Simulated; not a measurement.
# SiS2 (1T (CdI2) bulk type): Wannier functions and tight-binding models, part 2 of 2

Where do the localised orbitals of SiS2 (1T (CdI2) bulk type) sit, how far are they spread, and how do the settings change that? Plan: PBE, anion s p, 6×6×4; PBE, anion s p, 6×6×2; PBE, anion s p, 12×12×4; PBE, anion p, 6×6×4; PBE, all s p, disentangled, 6×6×4; PBE, cation s and anion p, disentangled, 6×6×4; r2SCAN, anion s p, 6×6×4; r2SCAN, cation s and anion p, disentangled, 6×6×4; r2SCAN, anion p, 6×6×4; HSE06, anion s p, 6×6×4; HSE06, anion p, 6×6×4 (level, trial orbitals, Wannier mesh).

Plane waves, PAW.

### 8 r2SCAN, anion s p, 6×6×4

Contents of input.yaml:

```yaml
crystal:
  lattice:
    - [3.2811377179, 0.0, 0.0]
    - [-1.6405688589, 2.841548617, 0.0]
    - [0.0, 0.0, 5.8925371355]
  atoms:
    - { symbol: Si, position: [0.0, 0.0, 0.0] }
    - { symbol: S, position: [0.3333333333, 0.6666666667, 0.2228893843] }
    - { symbol: S, position: [0.6666666667, 0.3333333333, 0.7771106157] }
kpoints:
  mp_grid: { grid: [9, 9, 4] }
  band_path:
    path:
      - [[0.0, 0.0, 0.0], [0.5, -4.386127652904e-19, 3.802139569028e-18], [0.3333333333333, 0.3333333333333, 5.069519425371e-18], [0.0, 0.0, 0.0], [-3.469983847304e-36, 4.564169810436e-35, 0.5], [0.5, -1.408339650211e-19, 0.5], [0.3333333333333, 0.3333333333333, 0.5], [-3.469983847304e-36, 4.564169810436e-35, 0.5]]
      - [[0.5, -1.408339650211e-19, 0.5], [0.5, -4.386127652904e-19, 3.802139569028e-18]]
      - [[0.3333333333333, 0.3333333333333, 0.5], [0.3333333333333, 0.3333333333333, 5.069519425371e-18]]
    npoints: 10
hamiltonian:
  xc: r2scan
scf:
  occupations: { method: fixed }
  n_extra_bands: 6
output:
  forces: false
  stress: false
  eigenvalues: true
  wannier:
    kmesh: [6, 6, 4]
    projections: [{ species: S, l: s }, { species: S, l: p }]
    minimise: true
    write_hr: true
    conv_tol: 1.0e-08
    max_iter: 3000
  write_density: true
  write_potential: true
  elf: true
  volumetric_format: npy
```

Started as:

```console
$ dft run input.yaml --threads 4 --pin off --max-ram 3686MiB --backend cpu --events-out ev --progress --plain --runs-dir out
```

Log, cut to the lines that bear on the results:

```text
Warning: RAYON_NUM_THREADS=4 ignored (pool sized by the plan → 4); use --threads N
scf.n_extra_bands = 6 over 8 filled bands (N_el = 16.0): the run solves 14 bands
[...]
Pseudopotentials: kind: paw
Pseudopotential: Si, paw, valence charge 4, recommended cutoff 500 eV (meta_gga), Si.paw
Pseudopotential: S, paw, valence charge 6, recommended cutoff 500 eV (meta_gga), S.paw
Functional definition: r2SCAN
[...]
Crystal: 3 atoms, lattice volume = 54.939 Å³
[...]
SCF converged after 7 iterations
Free energy (F): -2452.574597 eV
[...]
E sigma→0 (E₀):  -2452.574597 eV
Fermi energy:    5.755236 eV
[...]
--- Band table (eV; the first three rows and the last of 43) ---
  k-point 0: bands = ["-10.3243", "-7.3820", "-0.3692", "5.2379", "5.2379", "5.3661", "5.3661", "5.6381", "10.2304", "10.8893", "11.4895", "11.4895", "13.5810", "14.7024"]
[...]
Wannier search: line search 1 of at most 3000: gauge-dependent spread (as the search counts it) 3.9549547 Å², largest recent change 7.3e-1 Å² and fall left 3.4e-2 Å² against conv_tol 1.0e-8 Å², 0 stops escaped
```

Run time: 3.5 s. Hardware: 4 threads of Arm Neoverse V1, shared host; peak memory 0.42 GiB.

wannier.win names the bands that the functions span: 1-8 (counted from 1; 8 are filled).

The head of wannier.spreads.toml:

```toml
omega_i_ang2 = 9.215728784903348
omega_d_ang2 = 0.007601434746229912
omega_od_ang2 = 1.1624349283243094
omega_total_ang2 = 10.385765147973887
least_projectability = 0.7018076223820767
b_vectors_match_mmn = true
n_iter = 26
converged = true
rejected_fitted_steps = 0
```

The functions (centres in Å, on-site energies from the top of the filled bands):

| n | x | y | z | spread (Å²) | on-site (eV) | nearest atoms | distance (Å) |
| --- | --- | --- | --- | --- | --- | --- | --- |
| 1 | 0.000 | 1.894 | 1.738 | 1.283 | -5.053 | S2 | 0.42 |
| 2 | 1.641 | 0.947 | 4.154 | 1.283 | -5.053 | S3 | 0.42 |
| 3 | 0.569 | 2.223 | 0.898 | 1.303 | -6.024 | S2 | 0.78 |
| 4 | -0.569 | 2.223 | 0.898 | 1.303 | -6.024 | S2 | 0.78 |
| 5 | 0.000 | 1.237 | 0.898 | 1.303 | -6.024 | S2 | 0.78 |
| 6 | 1.071 | 0.619 | 4.994 | 1.303 | -6.024 | S3 | 0.78 |
| 7 | 2.210 | 0.619 | 4.994 | 1.303 | -6.024 | S3 | 0.78 |
| 8 | 1.641 | 1.604 | 4.994 | 1.303 | -6.024 | S3 | 0.78 |

### 9 r2SCAN, cation s and anion p, disentangled, 6×6×4

input.yaml, as its differences from that of step 8:

```diff
@@ -21,3 +21,3 @@
   occupations: { method: fixed }
-  n_extra_bands: 6
+  n_extra_bands: 7
 output:
@@ -28,3 +28,3 @@
     kmesh: [6, 6, 4]
-    projections: [{ species: S, l: s }, { species: S, l: p }]
+    projections: [{ species: Si, l: s }, { species: S, l: p }]
     minimise: true
@@ -33,5 +33,2 @@
     max_iter: 3000
-  write_density: true
-  write_potential: true
-  elf: true
-  volumetric_format: npy
+    disentanglement: { window: [-4.24, 19.56], frozen_window: [-1.24, 8.36] }
```

Started as:

```console
$ dft run input.yaml --threads 4 --pin off --max-ram 3686MiB --backend cpu --events-out ev --progress --plain --runs-dir out
```

Log, cut to the lines that bear on the results:

```text
Warning: RAYON_NUM_THREADS=4 ignored (pool sized by the plan → 4); use --threads N
scf.n_extra_bands = 7 over 8 filled bands (N_el = 16.0): the run solves 15 bands
[...]
[... 4 set-up lines as earlier in the session ...]
[...]
Crystal: 3 atoms, lattice volume = 54.939 Å³
Basis set: ecut = 500 eV, 1359 PW (Γ), exchange–correlation on 96×96×180 points (64 copies of the dense FFT grid, shifted against one another)
[...]
  k-point 0: bands = ["-10.3243", "-7.3820", "-0.3692", "5.2379", "5.2379", "5.3661", "5.3661", "5.6381", "10.2304", "10.8893", "11.4895", "11.4895", "13.5810", "14.7024", "14.7024"]
[...]
Wannier search: line search 1 of at most 3000: gauge-dependent spread (as the search counts it) 0.7138315 Å², largest recent change 3.4e-1 Å² and fall left 2.1e-4 Å² against conv_tol 1.0e-8 Å², 0 stops escaped
WARN: <dir> 60 periodic images of 60 elements of H(R) lie 4.88e-4 to 1.95e-3 Å beyond their element's nearest image, near the 9.77e-4 Å window within which an element is shared among its images; whether they share it moves the interpolated H(k) by 1.5e-2 eV (Frobenius norm, root mean [...]
```

It took 5.6 s on 4 threads of Arm Neoverse V1, shared host; peak memory 0.41 GiB.

The windows are typed on the program's own energy scale, on which the last band filled by count tops at 5.78 eV.

The head of wannier.spreads.toml:

```toml
omega_i_ang2 = 14.149964895919446
omega_d_ang2 = 0.015519724673287756
omega_od_ang2 = 0.6976482044632607
omega_total_ang2 = 14.863132825055995
least_projectability = 0.20615872503719399
b_vectors_match_mmn = true
n_iter = 31
converged = true
rejected_fitted_steps = 1
dis_converged = true
dis_n_iter = 136
dis_n_moved = 0
dis_level_miss = 0.013705928808033046
```

The functions (centres in Å, on-site energies from the top of the filled bands):

| n | x | y | z | spread (Å²) | on-site (eV) | nearest atoms | distance (Å) |
| --- | --- | --- | --- | --- | --- | --- | --- |
| 1 | 0.001 | 0.000 | 0.000 | 3.098 | 0.375 | Si1 | 0.00 |
| 2 | 0.001 | 1.895 | 1.312 | 1.878 | -2.420 | S2 | 0.00 |
| 3 | -0.059 | 1.955 | 1.082 | 2.002 | -2.858 | S2 | 0.25 |
| 4 | 0.055 | 1.833 | 1.082 | 2.002 | -2.860 | S2 | 0.25 |
| 5 | 1.642 | 0.947 | 4.580 | 1.878 | -2.420 | S3 | 0.00 |
| 6 | 1.579 | 0.889 | 4.810 | 2.002 | -2.858 | S3 | 0.25 |
| 7 | 1.698 | 1.006 | 4.810 | 2.002 | -2.861 | S3 | 0.25 |

The least projectability is 0.21: some state is hardly reached by the trial orbitals.

### 10 r2SCAN, anion p, 6×6×4

input.yaml, as its differences from that of step 9:

```diff
@@ -21,3 +21,3 @@
   occupations: { method: fixed }
-  n_extra_bands: 7
+  n_extra_bands: 6
 output:
@@ -28,3 +28,3 @@
     kmesh: [6, 6, 4]
-    projections: [{ species: Si, l: s }, { species: S, l: p }]
+    projections: [{ species: S, l: p }]
     minimise: true
@@ -33,2 +33,5 @@
     max_iter: 3000
-    disentanglement: { window: [-4.24, 19.56], frozen_window: [-1.24, 8.36] }
+  write_density: true
+  write_potential: true
+  elf: true
+  volumetric_format: npy
```

Started as:

```console
$ dft run input.yaml --threads 4 --pin off --max-ram 3686MiB --backend cpu --events-out ev --progress --plain --runs-dir out
```

Log, cut to the lines that bear on the results:

```text
Warning: RAYON_NUM_THREADS=4 ignored (pool sized by the plan → 4); use --threads N
scf.n_extra_bands = 6 over 8 filled bands (N_el = 16.0): the run solves 14 bands
[...]
[... 4 set-up lines as earlier in the session ...]
[...]
Crystal: 3 atoms, lattice volume = 54.939 Å³
[...]
SCF converged after 7 iterations
Free energy (F): -2452.574597 eV
[...]
E sigma→0 (E₀):  -2452.574597 eV
Fermi energy:    5.755236 eV
[...]
--- Band table (eV; the first three rows and the last of 43) ---
  k-point 0: bands = ["-10.3243", "-7.3820", "-0.3692", "5.2379", "5.2379", "5.3661", "5.3661", "5.6381", "10.2304", "10.8893", "11.4895", "11.4895", "13.5810", "14.7024"]
[...]
Wannier search: line search 1 of at most 3000: gauge-dependent spread (as the search counts it) 0.4113509 Å², largest recent change 1.2e-1 Å² and fall left 1.1e-4 Å² against conv_tol 1.0e-8 Å², 0 stops escaped
```

It took 3.4 s on 4 threads of Arm Neoverse V1, shared host; peak memory 0.42 GiB.

wannier.win names the bands that the functions span: 3-8 (counted from 1; 8 are filled).

The head of wannier.spreads.toml:

```toml
omega_i_ang2 = 11.846226025951026
omega_d_ang2 = 0.020715307622544164
omega_od_ang2 = 0.3891826806605658
omega_total_ang2 = 12.256124014234135
least_projectability = 0.46322074098352417
b_vectors_match_mmn = true
n_iter = 28
converged = true
rejected_fitted_steps = 1
```

The functions (centres in Å, on-site energies from the top of the filled bands):

| n | x | y | z | spread (Å²) | on-site (eV) | nearest atoms | distance (Å) |
| --- | --- | --- | --- | --- | --- | --- | --- |
| 1 | 0.017 | 1.904 | 1.308 | 1.939 | -2.651 | S2 | 0.02 |
| 2 | -0.107 | 2.050 | 0.998 | 2.095 | -3.571 | S2 | 0.37 |
| 3 | 0.085 | 1.726 | 0.998 | 2.095 | -3.572 | S2 | 0.37 |
| 4 | 1.657 | 0.938 | 4.584 | 1.939 | -2.651 | S3 | 0.02 |
| 5 | 1.534 | 0.791 | 4.895 | 2.095 | -3.571 | S3 | 0.37 |
| 6 | 1.726 | 1.115 | 4.895 | 2.095 | -3.572 | S3 | 0.37 |

### 11 HSE06, anion s p, 6×6×4

Contents of input.yaml:

```yaml
crystal:
  lattice:
    - [3.2811377179, 0.0, 0.0]
    - [-1.6405688589, 2.841548617, 0.0]
    - [0.0, 0.0, 5.8925371355]
  atoms:
    - { symbol: Si, position: [0.0, 0.0, 0.0] }
    - { symbol: S, position: [0.3333333333, 0.6666666667, 0.2228893843] }
    - { symbol: S, position: [0.6666666667, 0.3333333333, 0.7771106157] }
kpoints:
  mp_grid: { grid: [6, 6, 4] }
  band_path:
    path:
      - [0.0, 0.0, 0.0]
      - [0.5, 0.0, 0.0]
      - [0.3333333333, 0.3333333333, 0.0]
      - [0.0, 0.0, 0.5]
      - [0.5, 0.0, 0.5]
      - [0.3333333333, 0.3333333333, 0.5]
      - [0.0, 0.145833, -0.072917]
      - [0.0, 0.484375, 0.205729]
    npoints: 1
hamiltonian:
  xc: hse06
scf:
  occupations: { method: fixed }
  n_extra_bands: 6
output:
  forces: false
  stress: false
  eigenvalues: true
  wannier:
    kmesh: [6, 6, 4]
    projections: [{ species: S, l: s }, { species: S, l: p }]
    minimise: true
    write_hr: true
    conv_tol: 1.0e-08
    max_iter: 3000
  write_density: true
  write_potential: true
  elf: true
  volumetric_format: npy
```

Started as:

```console
$ dft run input.yaml --threads 4 --pin off --max-ram 3686MiB --backend cpu --events-out ev --progress --plain --runs-dir out
```

Log, cut to the lines that bear on the results:

```text
Warning: RAYON_NUM_THREADS=4 ignored (pool sized by the plan → 4); use --threads N
scf.n_extra_bands = 6 over 8 filled bands (N_el = 16.0): the run solves 14 bands
[...]
[... 3 set-up lines as earlier in the session ...]
Functional definition: HSE06
[...]
Free energy (F): -2443.156733 eV
Frozen-core exchange: fock
[...]
E sigma→0 (E₀):  -2443.156733 eV
Fermi energy:    5.428440 eV
[...]
--- Band table (eV; the first three rows and the last of 24) ---
  k-point 0: bands = ["-11.5398", "-8.4834", "-1.1917", "4.8954", "4.8954", "4.9722", "4.9722", "5.1876", "10.3429", "11.0230", "11.8839", "11.8839", "13.7789", "15.0291"]
[...]
Wannier search: line search 1 of at most 3000: gauge-dependent spread (as the search counts it) 3.9415115 Å², largest recent change 7.3e-1 Å² and fall left 3.5e-2 Å² against conv_tol 1.0e-8 Å², 0 stops escaped
```

Run time: 1.8 min. Hardware: 4 threads of Arm Neoverse V1, shared host; peak memory 1.2 GiB.

wannier.win names the bands that the functions span: 1-8 (counted from 1; 8 are filled).

The head of wannier.spreads.toml:

```toml
omega_i_ang2 = 9.0904638402192
omega_d_ang2 = 0.006371291372699698
omega_od_ang2 = 1.1422099958232157
omega_total_ang2 = 10.239045127415116
least_projectability = 0.7093131989866059
b_vectors_match_mmn = true
n_iter = 26
converged = true
rejected_fitted_steps = 0
```

The functions (centres in Å, on-site energies from the top of the filled bands):

| n | x | y | z | spread (Å²) | on-site (eV) | nearest atoms | distance (Å) |
| --- | --- | --- | --- | --- | --- | --- | --- |
| 1 | 0.000 | 1.894 | 1.739 | 1.255 | -5.458 | S2 | 0.43 |
| 2 | 1.641 | 0.947 | 4.153 | 1.255 | -5.458 | S3 | 0.43 |
| 3 | 0.570 | 2.224 | 0.898 | 1.288 | -6.361 | S2 | 0.78 |
| 4 | -0.570 | 2.224 | 0.898 | 1.288 | -6.361 | S2 | 0.78 |
| 5 | 0.000 | 1.236 | 0.898 | 1.288 | -6.361 | S2 | 0.78 |
| 6 | 1.070 | 0.618 | 4.994 | 1.288 | -6.361 | S3 | 0.78 |
| 7 | 2.211 | 0.618 | 4.994 | 1.288 | -6.361 | S3 | 0.78 |
| 8 | 1.641 | 1.606 | 4.994 | 1.288 | -6.361 | S3 | 0.78 |

### 12 HSE06, anion p, 6×6×4

input.yaml, as its differences from that of step 11:

```diff
@@ -33,3 +33,3 @@
     kmesh: [6, 6, 4]
-    projections: [{ species: S, l: s }, { species: S, l: p }]
+    projections: [{ species: S, l: p }]
     minimise: true
@@ -38,5 +38 @@
     max_iter: 3000
-  write_density: true
-  write_potential: true
-  elf: true
-  volumetric_format: npy
```

Started as:

```console
$ dft run input.yaml --threads 4 --pin off --max-ram 3686MiB --backend cpu --events-out ev --progress --plain --runs-dir out
```

Log, cut to the lines that bear on the results:

```text
Warning: RAYON_NUM_THREADS=4 ignored (pool sized by the plan → 4); use --threads N
scf.n_extra_bands = 6 over 8 filled bands (N_el = 16.0): the run solves 14 bands
[...]
[... 4 set-up lines as earlier in the session ...]
[...]
Free energy (F): -2443.156733 eV
Frozen-core exchange: fock
[...]
E sigma→0 (E₀):  -2443.156733 eV
Fermi energy:    5.428440 eV
[...]
--- Band table (eV; the first three rows and the last of 24) ---
  k-point 0: bands = ["-11.5398", "-8.4834", "-1.1917", "4.8954", "4.8954", "4.9722", "4.9722", "5.1876", "10.3429", "11.0230", "11.8839", "11.8839", "13.7789", "15.0291"]
[...]
Wannier search: line search 1 of at most 3000: gauge-dependent spread (as the search counts it) 0.4011454 Å², largest recent change 1.1e-1 Å² and fall left 1.0e-4 Å² against conv_tol 1.0e-8 Å², 0 stops escaped
```

Run time: 96 s. Hardware: 4 threads of Arm Neoverse V1, shared host; peak memory 1.2 GiB.

wannier.win names the bands that the functions span: 3-8 (counted from 1; 8 are filled).

The head of wannier.spreads.toml:

```toml
omega_i_ang2 = 11.7304957519206
omega_d_ang2 = 0.01911808518355178
omega_od_ang2 = 0.38030086916454253
omega_total_ang2 = 12.129914706268695
least_projectability = 0.46721737046326245
b_vectors_match_mmn = true
n_iter = 25
converged = true
rejected_fitted_steps = 0
```

The functions (centres in Å, on-site energies from the top of the filled bands):

| n | x | y | z | spread (Å²) | on-site (eV) | nearest atoms | distance (Å) |
| --- | --- | --- | --- | --- | --- | --- | --- |
| 1 | 0.019 | 1.905 | 1.303 | 1.913 | -2.893 | S2 | 0.02 |
| 2 | -0.109 | 2.052 | 0.998 | 2.076 | -3.783 | S2 | 0.37 |
| 3 | 0.084 | 1.723 | 0.998 | 2.076 | -3.783 | S2 | 0.37 |
| 4 | 1.660 | 0.936 | 4.590 | 1.913 | -2.893 | S3 | 0.02 |
| 5 | 1.532 | 0.790 | 4.894 | 2.076 | -3.783 | S3 | 0.37 |
| 6 | 1.725 | 1.118 | 4.894 | 2.076 | -3.783 | S3 | 0.37 |

### 13 All runs side by side

| run | functions | total spread (Å²) | invariant part (Å²) | mean spread (Å²) | time |
| --- | --- | --- | --- | --- | --- |
| PBE, anion s p, 6×6×4 | 8 | 10.640 | 9.452 | 1.330 | 2 s |
| PBE, anion s p, 6×6×2 | 8 | 10.342 | 9.119 | 1.293 | 1.5 s |
| PBE, anion s p, 12×12×4 | 8 | 11.200 | 10.085 | 1.400 | 3.1 s |
| PBE, anion p, 6×6×4 | 6 | 12.543 | 12.105 | 2.090 | 1.6 s |
| PBE, all s p, disentangled, 6×6×4 | 12 | 15.636 | 12.863 | 1.303 | 4.5 s |
| PBE, cation s and anion p, disentangled, 6×6×4 | 7 | 15.018 | 14.288 | 2.145 | 2.8 s |
| r2SCAN, anion s p, 6×6×4 | 8 | 10.386 | 9.216 | 1.298 | 3.5 s |
| r2SCAN, cation s and anion p, disentangled, 6×6×4 | 7 | 14.863 | 14.150 | 2.123 | 5.6 s |
| r2SCAN, anion p, 6×6×4 | 6 | 12.256 | 11.846 | 2.043 | 3.4 s |
| HSE06, anion s p, 6×6×4 | 8 | 10.239 | 9.090 | 1.280 | 1.8 min |
| HSE06, anion p, 6×6×4 | 6 | 12.130 | 11.730 | 2.022 | 96 s |

### 14 Outcome

What follows sums up all 2 parts.

| quantity | value |
| --- | --- |
| total spread, PBE, anion s p, 6×6×4 | 10.64 Å² over 8 functions |
| total spread, PBE, anion s p, 6×6×2 | 10.34 Å² over 8 functions |
| total spread, PBE, anion s p, 12×12×4 | 11.20 Å² over 8 functions |
| total spread, PBE, anion p, 6×6×4 | 12.54 Å² over 6 functions |
| total spread, PBE, all s p, disentangled, 6×6×4 | 15.64 Å² over 12 functions |
| total spread, PBE, cation s and anion p, disentangled, 6×6×4 | 15.02 Å² over 7 functions |
| total spread, r2SCAN, anion s p, 6×6×4 | 10.39 Å² over 8 functions |
| total spread, r2SCAN, cation s and anion p, disentangled, 6×6×4 | 14.86 Å² over 7 functions |
| total spread, r2SCAN, anion p, 6×6×4 | 12.26 Å² over 6 functions |
| total spread, HSE06, anion s p, 6×6×4 | 10.24 Å² over 8 functions |
| total spread, HSE06, anion p, 6×6×4 | 12.13 Å² over 6 functions |
| centres of the first set | 0.42 to 0.78 Å from the nearest atom |

**Reading.** With PBE, anion s p, 6×6×4 the 8 functions move off the atoms, with a mean spread of 1.33 Å²; 89 % of the total is gauge invariant. The total spread goes from 10.34 Å² on 6×6×2 to 11.20 Å² on 12×12×4: finite differences in k understate it on coarse meshes. On one set and mesh the functional gives 10.64 (PBE), 10.39 (r2SCAN), 10.24 (HSE06) Å².
